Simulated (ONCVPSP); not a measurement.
# An ONCV potential for As, from input to tests

Aim: build the potential from the settings below, then test how well it stands in for the atom: other configurations, scattering, ghost states and the plane-wave cutoff that it needs.

Program: ONCVPSP 4.0.1.1 (patched build). Reference atom: PBE, scalar-relativistic, spherical and spin-unpolarised. All values are calculated.

### Step 1. Settings

Typed settings, in words:

```
element                 : arsenic (As, Z = 33)
type                    : optimised norm-conserving Vanderbilt (ONCV)
frozen core             : [Ne]
valence charge          : 23
reference configuration : 3s2 3p6 3d10 4s2 4p3
partial waves           : 3s+4s: rc 1.15 bohr, ncon 4, nbas 9, qcut 8.1 1/bohr, 2 projectors; 3p+4p: rc 1.10 bohr, ncon 4, nbas 7, qcut 13.8 1/bohr, 2 projectors; 3d: rc 1.15 bohr, ncon 3, nbas 7, qcut 12.2 1/bohr, 1 projector; f scattering state at 0.16 Ha: rc 0.95 bohr, ncon 4, nbas 7, qcut 10.5 1/bohr, 2 projectors, debl 1 Ha
local potential         : polynomial inside 0.70 bohr (lpopt 5, dvloc0 0 Ha)
core correction         : Teter function fitted to the true core (icmod 2), fcfact 0.15
```

The outer shells as boxes (Hund's rule for the drawing; the calculation is spin-unpolarised):

```
[Ne] core
3s [↑↓]
3p [↑↓][↑↓][↑↓]
3d [↑↓][↑↓][↑↓][↑↓][↑↓]
4s [↑↓]
4p [↑ ][↑ ][↑ ]
```

An earlier all-electron run gives the scale for the radii.

All-electron outer shells of the reference configuration (PBE, scalar-relativistic, ld1.x):

| shell | level (eV) | outermost node (bohr) | outermost maximum (bohr) |
| --- | --- | --- | --- |
| 2s | -1486.76 | 0.06 | 0.17 |
| 2p | -1303.65 | – | 0.14 |
| 3s | -190.31 | 0.25 | 0.52 |
| 3p | -133.68 | 0.22 | 0.52 |
| 3d | -40.65 | – | 0.47 |
| 4s | -14.49 | 0.73 | 1.61 |
| 4p | -5.19 | 0.78 | 2.00 |

### Step 2. Generation

Input file As.dat:

```
# ATOM AND REFERENCE CONFIGURATION
# atsym  z   nc   nv     iexc    psfile
  As 33.00    3    5        4      upf
#
#   n    l    f
    1    0    2.00
    2    0    2.00
    2    1    6.00
    3    0    2.00
    3    1    6.00
    3    2   10.00
    4    0    2.00
    4    1    3.00
#
# PSEUDOPOTENTIAL AND OPTIMIZATION
# lmax
    3
#
#   l,   rc,      ep,       ncon, nbas, qcut
    0    1.15    0.00    4    9    8.10
    1    1.10    0.00    4    7   13.80
    2    1.15    0.00    3    7   12.20
    3    0.95    0.16    4    7   10.50
#
# LOCAL POTENTIAL
# lloc, lpopt,  rc(5),   dvloc0
    4    5    0.70    0.00
#
# VANDERBILT-KLEINMAN-BYLANDER PROJECTORs
# l, nproj, debl
    0    2    1.60
    1    2    1.40
    2    1    0.90
    3    2    1.00
#
# MODEL CORE CHARGE
# icmod, fcfact, rcfact
    2    0.15    1.00
#
# LOG DERIVATIVE ANALYSIS
# epsh1, epsh2, depsh
   -8.00    5.00    0.04
#
# OUTPUT GRID
# rlmax, drl
    6.00    0.01
#
# TEST CONFIGURATIONS
# ncnf
    4
# nvcnf
#   n    l    f
    5
    3    0    2.00
    3    1    6.00
    3    2   10.00
    4    0    2.00
    4    1    2.00
#
    5
    3    0    2.00
    3    1    6.00
    3    2   10.00
    4    0    2.00
    4    1    1.00
#
    5
    3    0    2.00
    3    1    6.00
    3    2   10.00
    4    0    2.00
    4    1    0.00
#
    5
    3    0    2.00
    3    1    6.00
    3    2    9.00
    4    0    2.00
    4    1    3.00
#
```

Started as:

```console
$ oncvpsp.x < As.dat > As.out
```

The output, As.out (without the consistency checks and plot data):

```text
ONCVPSP  (Optimized Norm-Conservinng Vanderbilt PSeudopotential)
scalar-relativistic version 4.0.1.1, modified

#   n    l    f        energy (Ha)
    1    0    2.00    -4.3068475E+02
    2    0    2.00    -5.4637418E+01
    2    1    6.00    -4.7908348E+01
    3    0    2.00    -6.9936029E+00
    3    1    6.00    -4.9125576E+00
    3    2   10.00    -1.4936966E+00
    4    0    2.00    -5.3265325E-01
    4    1    3.00    -1.9091332E-01

Reference configufation results
  iterations    23
  all-electron total energy (Ha)   -2.26080651D+03

Begin loop to  construct optimized pseudo wave functions
and semi-local pseudopoentials for all angular momenta

Calculating optimized projector #   1

 for l=   0

    Fraction of norm inside rc  0.980157
    Optimizing pswf for qcut=   8.10 a_B^-1,  ecut=  32.78 Ha
    Residual kinetic energy error=  1.06D-05 Ha

    Energy error per electron        Cutoff
         Ha          eV             Ha
         0.01000     0.27211       19.16
         0.00100     0.02721       24.14
         0.00010     0.00272       28.20
         0.00001     0.00027       35.43

Calculating optimized projector #   2

 for l=   0

    Fraction of norm inside rc  0.104076
    Optimizing pswf for qcut=   8.10 a_B^-1,  ecut=  32.78 Ha
    Residual kinetic energy error=  1.67D-04 Ha

    Energy error per electron        Cutoff
         Ha          eV             Ha
         0.01000     0.27211       15.25
         0.00100     0.02721       19.98
         0.00010     0.00272       50.04
         0.00001     0.00027      212.88

Calculating optimized projector #   1

 for l=   1

    Fraction of norm inside rc  0.956949
    Optimizing pswf for qcut=  13.78 a_B^-1,  ecut=  94.97 Ha
    Residual kinetic energy error=  1.29D-07 Ha

    Energy error per electron        Cutoff
         Ha          eV             Ha
         0.01000     0.27211       51.02
         0.00100     0.02721       63.32
         0.00010     0.00272       73.62
         0.00001     0.00027       81.97

Calculating optimized projector #   2

 for l=   1

    Fraction of norm inside rc  0.039469
    Optimizing pswf for qcut=  13.78 a_B^-1,  ecut=  94.97 Ha
    Residual kinetic energy error=  2.05D-08 Ha

    Energy error per electron        Cutoff
         Ha          eV             Ha
         0.01000     0.27211       36.90
         0.00100     0.02721       51.39
         0.00010     0.00272       64.30
         0.00001     0.00027       75.03

Calculating optimized projector #   1

 for l=   2

    Fraction of norm inside rc  0.905150
    Optimizing pswf for qcut=  12.20 a_B^-1,  ecut=  74.42 Ha
    Residual kinetic energy error=  8.45D-05 Ha

    Energy error per electron        Cutoff
         Ha          eV             Ha
         0.01000     0.27211       58.03
         0.00100     0.02721       66.23
         0.00010     0.00272       75.07
         0.00001     0.00027      208.84

   Wellstate for l =  3  n =  4
     eigenvalue =   0.1600
     asymptotic potential =   0.6600
     half-point radius = 17.8859

   Wellstate for l =  3  n =  5
     eigenvalue =   1.1600
     asymptotic potential =   1.6600
     half-point radius =  5.7711

Calculating optimized projector #   1

 for l=   3

    Fraction of norm inside rc  0.000002
    Optimizing pswf for qcut=  10.51 a_B^-1,  ecut=  55.22 Ha
    Residual kinetic energy error=  1.84D-08 Ha

    Energy error per electron        Cutoff
         Ha          eV             Ha
         0.01000     0.27211        0.32
         0.00100     0.02721        0.72
         0.00010     0.00272        2.18
         0.00001     0.00027        6.71

Calculating optimized projector #   2

 for l=   3

    Fraction of norm inside rc  0.001803
    Optimizing pswf for qcut=  10.51 a_B^-1,  ecut=  55.22 Ha
    Residual kinetic energy error=  1.68D-05 Ha

    Energy error per electron        Cutoff
         Ha          eV             Ha
         0.01000     0.27211        6.79
         0.00100     0.02721       20.79
         0.00010     0.00272       40.96
         0.00001     0.00027       58.93

Construct Vanderbilt / Kleinmman-Bylander projectors

B matrix Hermiticity error, ll=   0
   1   2    1.3062E-03

  Orthonormal projector coefficients  1.7493E+01  2.8115E+00

B matrix Hermiticity error, ll=   1
   1   2    6.5115E-04

  Orthonormal projector coefficients  8.3547E+00  1.1810E+00

B matrix Hermiticity error, ll=   3
   1   2    1.9180E-08

  Orthonormal projector coefficients -1.1820E+02 -4.4170E+00

Model core correction analysis
  based on d2Exc/dn_idn_j

d2excae - all-electron derivatives

   -4.789461D-02   -4.498544D-02   -3.667713D-02   -3.087581D-03
   -1.536763D-03
   -4.498557D-02   -4.389239D-02   -3.629966D-02   -3.513911D-03
   -1.737064D-03
   -3.667743D-02   -3.629983D-02   -3.593891D-02   -5.796840D-03
   -2.811461D-03
   -3.087456D-03   -3.513734D-03   -5.796507D-03   -3.124703D-02
   -2.436467D-02
   -1.536754D-03   -1.737038D-03   -2.811369D-03   -2.436428D-02
   -2.496708D-02

d2excps - pseudofunction derivatives with no core correction

   -6.683095D-02   -4.811126D-02   -3.493072D-02   -5.535329D-03
   -2.083920D-03
   -4.811385D-02   -4.578704D-02   -3.771891D-02   -3.955815D-03
   -2.000197D-03
   -3.493079D-02   -3.771898D-02   -3.698370D-02   -5.214581D-03
   -2.665136D-03
   -5.536986D-03   -3.955677D-03   -5.214242D-03   -3.138642D-02
   -2.436226D-02
   -2.084111D-03   -2.000187D-03   -2.665041D-03   -2.436187D-02
   -2.496692D-02

rms 2nd derivative error    4.033916E-03

amplitude prefactor, scale prefactor
    5.9665    1.2839

d2excps - pseudofunction derivatives with core correction

   -4.629587D-02   -4.284002D-02   -3.411934D-02   -3.442859D-03
   -1.750275D-03
   -4.284003D-02   -4.324907D-02   -3.724734D-02   -3.447639D-03
   -1.840660D-03
   -3.411935D-02   -3.724737D-02   -3.706613D-02   -5.128809D-03
   -2.627834D-03
   -3.442751D-03   -3.447476D-03   -5.128468D-03   -3.117281D-02
   -2.433049D-02
   -1.750271D-03   -1.840641D-03   -2.627739D-03   -2.433009D-02
   -2.495723D-02

rms 2nd derivative error    1.089412E-03

Pseudoatom total energy -320.507244

Diagnostic tests using Vanderbilt-Kleinman-Bylander pseudopotentials
  1 or more projectors used as specified by nproj input data

   l    rcore       rmatch      e in        delta e   norm test  slope test

   0   1.1536175   1.1886438  -6.9936029   0.0000152   1.0003428   1.0002983
   0   1.1536175   1.1886438  -0.5326533   0.0000106   1.0000525   1.0000381

   1   1.1063078   1.1398977  -4.9125576   0.0000876   1.0002572   1.0002644
   1   1.1063078   1.1398977  -0.1909133   0.0000213   1.0001150   1.0000674

   2   1.1536175   1.1886438  -1.4936966  -0.0001239   0.9999427   0.9999255

   3   0.9526348   0.9815589   0.1600000   0.0001627   1.0001234   1.0001234
   3   0.9526348   0.9815589   1.1600000   0.0001969   1.0001517   1.0001517

 Testing for bound ghosts
   n   l    E NL Schr. Eq   E Basis Diag.   E Cutoff

   1   0       -6.993588       -6.993587    264.06
   2   0       -0.532643       -0.461510    264.06

   2   1       -4.912470       -4.912468    183.30
   3   1       -0.190892        0.017435    183.30

   3   2       -1.493820       -1.493461    139.10

 Testing for highly-localized positive-energy ghosts
       l    <radius>/rc     E Basis Diag.   E Cutoff

       3        0.943025       98.184544    321.17  WARNING - GHOST(+)

Test configuration 0

   n   l     f        eae           eps        diff
   1   0  2.0000 -430.68474654
   2   0  2.0000  -54.63741766
   2   1  6.0000  -47.90834793
   3   0  2.0000   -6.99360286   -6.99358768    1.52D-05
   3   1  6.0000   -4.91255763   -4.91246999    8.76D-05
   3   2 10.0000   -1.49369658   -1.49382043   -1.24D-04
   4   0  2.0000   -0.53265325   -0.53264263    1.06D-05
   4   1  3.0000   -0.19091332   -0.19089205    2.13D-05

    Total energies and differences
      AE_ref= -2.26080651D+03  AE_tst= -2.26080651D+03  dif=  0.00D+00
      PS_ref= -3.20507244D+02  PS_tst= -3.20507244D+02  dif=  1.08D-12
      PSP excitation error= -1.08D-12

Test configuration 1

   n   l     f        eae           eps        diff
   1   0  2.0000 -431.04793338
   2   0  2.0000  -54.99773572
   2   1  6.0000  -48.26903610
   3   0  2.0000   -7.35274464   -7.35304468   -3.00D-04
   3   1  6.0000   -5.27167127   -5.27178636   -1.15D-04
   3   2 10.0000   -1.85213267   -1.85236871   -2.36D-04
   4   0  2.0000   -0.85830378   -0.85829161    1.22D-05
   4   1  2.0000   -0.49022998   -0.49019767    3.23D-05

    Total energies and differences
      AE_ref= -2.26080651D+03  AE_tst= -2.26047028D+03  dif=  3.36D-01
      PS_ref= -3.20507244D+02  PS_tst= -3.20170995D+02  dif=  3.36D-01
      PSP excitation error= -2.10D-05

Test configuration 2

   n   l     f        eae           eps        diff
   1   0  2.0000 -431.48242963
   2   0  2.0000  -55.42607330
   2   1  6.0000  -48.69813149
   3   0  2.0000   -7.77848885   -7.77976880   -1.28D-03
   3   1  6.0000   -5.69728781   -5.69799912   -7.11D-04
   3   2 10.0000   -2.27619489   -2.27672689   -5.32D-04
   4   0  2.0000   -1.22918273   -1.22921612   -3.34D-05
   4   1  1.0000   -0.83306953   -0.83304214    2.74D-05

    Total energies and differences
      AE_ref= -2.26080651D+03  AE_tst= -2.25981179D+03  dif=  9.95D-01
      PS_ref= -3.20507244D+02  PS_tst= -3.19512443D+02  dif=  9.95D-01
      PSP excitation error= -8.51D-05

Test configuration 3

   n   l     f        eae           eps        diff
   1   0  2.0000 -431.97662462
   2   0  2.0000  -55.91023323
   2   1  6.0000  -49.18349980
   3   0  2.0000   -8.25834629   -8.26146816   -3.12D-03
   3   1  6.0000   -6.17686237   -6.17869349   -1.83D-03
   3   2 10.0000   -2.75313011   -2.75422583   -1.10D-03
   4   0  2.0000   -1.63281311   -1.63298836   -1.75D-04

    Total energies and differences
      AE_ref= -2.26080651D+03  AE_tst= -2.25879371D+03  dif=  2.01D+00
      PS_ref= -3.20507244D+02  PS_tst= -3.18494222D+02  dif=  2.01D+00
      PSP excitation error= -2.25D-04

Test configuration 4

   n   l     f        eae           eps        diff
   1   0  2.0000 -431.54171459
   2   0  2.0000  -55.54168771
   2   1  6.0000  -48.80894254
   3   0  2.0000   -7.79203305   -7.79068817    1.34D-03
   3   1  6.0000   -5.70204567   -5.69722154    4.82D-03
   3   2  9.0000   -2.26515239   -2.24185673    2.33D-02
   4   0  2.0000   -0.96122768   -0.96172641   -4.99D-04
   4   1  3.0000   -0.55929211   -0.55929239   -2.84D-07

    Total energies and differences
      AE_ref= -2.26080651D+03  AE_tst= -2.25893856D+03  dif=  1.87D+00
      PS_ref= -3.20507244D+02  PS_tst= -3.18649212D+02  dif=  1.86D+00
      PSP excitation error=  9.92D-03
```

Run time: 6.5 s. Hardware: 1 thread of Neoverse-N1, shared host.

All-electron and pseudo partial waves u(r) = r·R(r), from the program's wave files:

| r (bohr) | 3d AE | 3d PS | 3p AE | 3p PS |
| --- | --- | --- | --- | --- |
| 0.057 | 0.0541 | 0.0051 | -0.5115 | 0.0456 |
| 0.115 | 0.2523 | 0.0397 | -0.7285 | 0.1773 |
| 0.172 | 0.5120 | 0.1239 | -0.4366 | 0.3710 |
| 0.230 | 0.7628 | 0.2689 | 0.0704 | 0.6042 |
| 0.288 | 0.9605 | 0.4668 | 0.5670 | 0.8412 |
| 0.345 | 1.0940 | 0.6917 | 0.9479 | 1.0487 |
| 0.402 | 1.1712 | 0.9183 | 1.1996 | 1.2093 |
| 0.460 | 1.2018 | 1.1200 | 1.3364 | 1.3128 |
| 0.518 | 1.1956 | 1.2669 | 1.3778 | 1.3535 |
| 0.575 | 1.1643 | 1.3441 | 1.3529 | 1.3387 |
| 0.632 | 1.1163 | 1.3531 | 1.2853 | 1.2810 |
| 0.690 | 1.0569 | 1.3017 | 1.1904 | 1.1920 |
| 0.747 | 0.9929 | 1.2089 | 1.0845 | 1.0878 |
| 0.805 | 0.9253 | 1.0912 | 0.9727 | 0.9754 |
| 0.862 | 0.8588 | 0.9705 | 0.8647 | 0.8662 |
| 0.920 | 0.7926 | 0.8562 | 0.7605 | 0.7610 |
| 0.977 | 0.7302 | 0.7596 | 0.6658 | 0.6657 |
| 1.035 | 0.6698 | 0.6791 | 0.5781 | 0.5780 |
| 1.092 | 0.6140 | 0.6154 | 0.5009 | 0.5008 |
| 1.150 | 0.5609 | 0.5610 | 0.4311 | 0.4310 |
| 1.208 | 0.5117 | 0.5117 | 0.3698 | 0.3697 |
| 1.265 | 0.4670 | 0.4670 | 0.3172 | 0.3171 |
| 1.322 | 0.4258 | 0.4258 | 0.2714 | 0.2714 |
| 1.380 | 0.3873 | 0.3873 | 0.2311 | 0.2310 |
| 1.438 | 0.3520 | 0.3520 | 0.1965 | 0.1964 |
| 1.495 | 0.3203 | 0.3203 | 0.1672 | 0.1672 |

Densities times 4π (e/bohr³); a dash where the program caps the true core:

| r (bohr) | pseudo valence | true core | model core |
| --- | --- | --- | --- |
| 0.057 | 45.46 | – | 631.5 |
| 0.172 | 70.91 | – | 363.7 |
| 0.288 | 108.1 | 162.3 | 111.1 |
| 0.402 | 128.4 | 15.48 | 15.38 |
| 0.518 | 114.3 | 1.297 | 0.4207 |
| 0.632 | 77.92 | 0.1108 | 0.01196 |
| 0.747 | 42.64 | 0.009263 | 0.00126 |
| 0.862 | 20.68 | 0.0007835 | 0.0006409 |
| 0.977 | 10.12 | 6.682e-05 | 1.511e-06 |
| 1.092 | 5.561 | 5.843e-06 | 5.176e-05 |
| 1.208 | 3.466 | 5.151e-07 | 0 |
| 1.322 | 2.395 | 6.138e-08 | 0 |
| 1.438 | 1.777 | 0 | 0 |

### Step 3. The configuration tests of the same run

Excitation and ionisation energies from 3s2 3p6 3d10 4s2 4p3, with the error of the potential.

```tsv
valence configuration	charge	ΔE all-electron (eV)	error AE − PS (meV)
3s2 3p6 3d10 4s2 4p2	+1	9.149	-0.6
3s2 3p6 3d10 4s2 4p1	+2	27.068	-2.3
3s2 3p6 3d10 4s2 4p0	+3	54.771	-6.1
3s2 3p6 3d9 4s2 4p3	+1	50.830	+270
```

### Step 4. Does it scatter like the atom?

Taken from the files of the generation run. The phase is arctan(r·R′/R) of the radial function R, unwrapped, with energies in Ha. A pole is an energy at which the radial function vanishes at the test radius. The pseudo phase is shifted by a multiple of π to meet the all-electron one at the reference energy. Levels narrower than the energy grid can be missing from the poles. The last column is the largest difference on the grid between −0.5 and +0.5 Ha.

```tsv
channel	radius (bohr)	reference (Ha)	poles AE	poles PS	window around the reference with phases within 0.05 rad (Ha)	largest difference near zero (rad)
s	1.17	-0.53	-6.60	-6.60	the whole range	0.000
p	1.12	-0.19	-4.26	-4.26	the whole range	0.000
d	1.17	-1.49	-0.81	-0.78	below 0.8	0.032
f	0.96	0.16	none	none	the whole range	0.000
```

Phases (rad) along the scan:

| E (Ha) | d AE | d PS | f AE | f PS |
| --- | --- | --- | --- | --- |
| -7.96 | 1.285 | 1.287 | 1.293 | 1.293 |
| -7.24 | 1.264 | 1.267 | 1.281 | 1.281 |
| -6.52 | 1.239 | 1.242 | 1.269 | 1.269 |
| -5.80 | 1.205 | 1.209 | 1.254 | 1.254 |
| -5.08 | 1.159 | 1.165 | 1.238 | 1.238 |
| -4.36 | 1.089 | 1.098 | 1.220 | 1.220 |
| -3.64 | 0.966 | 0.980 | 1.198 | 1.198 |
| -2.92 | 0.685 | 0.710 | 1.173 | 1.173 |
| -2.20 | -0.220 | -0.193 | 1.143 | 1.143 |
| -1.48 | -1.243 | -1.243 | 1.107 | 1.107 |
| -0.76 | -1.585 | -1.577 | 1.062 | 1.062 |
| -0.04 | -1.755 | -1.733 | 1.006 | 1.006 |
| 0.68 | -1.892 | -1.846 | 0.934 | 0.934 |
| 1.40 | -2.047 | -1.958 | 0.838 | 0.838 |
| 2.12 | -2.271 | -2.092 | 0.707 | 0.707 |
| 2.84 | -2.654 | -2.279 | 0.524 | 0.524 |
| 3.56 | -3.246 | -2.569 | 0.271 | 0.271 |
| 4.28 | -3.796 | -3.002 | -0.049 | -0.049 |
| 5.00 | -4.121 | -3.494 | -0.388 | -0.388 |

### Step 5. Convergence and ghost test

Read off the output, the cutoffs (Ha) at which the residual kinetic energy of the hardest occupied pseudo-wave falls to 1 and 0.1 mHa per electron: 66 Ha and 75 Ha.

The program's own ghost test: no bound ghost flagged; GHOST(+) flagged for f at 2671.7 eV.

Cutoff (Ha) at which the first wave of each channel reaches a given error (Ha per electron):

| error | s | p | d | f |
| --- | --- | --- | --- | --- |
| 1.0e-02 | 19.2 | 51.0 | 58.0 | 0.3 |
| 3.2e-03 | 21.8 | 57.6 | 62.4 | 0.5 |
| 1.0e-03 | 24.1 | 63.3 | 66.2 | 0.7 |
| 3.2e-04 | 26.2 | 68.7 | 69.5 | 1.2 |
| 1.0e-04 | 28.2 | 73.6 | 75.1 | 2.2 |
| 3.2e-05 | 30.2 | 78.1 | 146.5 | 3.7 |
| 1.0e-05 | 35.4 | 82.0 | 208.8 | 6.7 |

### Step 6. What came out

```
                                                quantity                              value
  cutoffs for 1 and 0.1 mHa per electron, occupied waves                    66 Ha and 75 Ha
                                            bound ghosts                         none found
                                          GHOST(+) flags                       f at 2672 eV
                            largest test error (AE − PS)  +270 meV, for 3s2 3p6 3d9 4s2 4p3
largest phase difference near zero energy, channels read                          0.032 rad
 rms error of d²Exc/dn², without and with the model core                  4.03 and 1.09 mHa
```

What this shows: The worst unpolarised test, 3s2 3p6 3d9 4s2 4p3, is off by 270 meV on 50.8 eV; by total energies transferability rates as poor. That test lies far up in energy; among those under 40 eV, nearer to bonding, the largest error is 2.3 meV. By its cutoff, 66 Ha for the looser tolerance, it is very hard. It is free of bound ghosts as far as tested. Of the channels read, d scatters worst near zero energy, by up to 0.03 rad. The program also flags highly localised states, GHOST(+) (f).
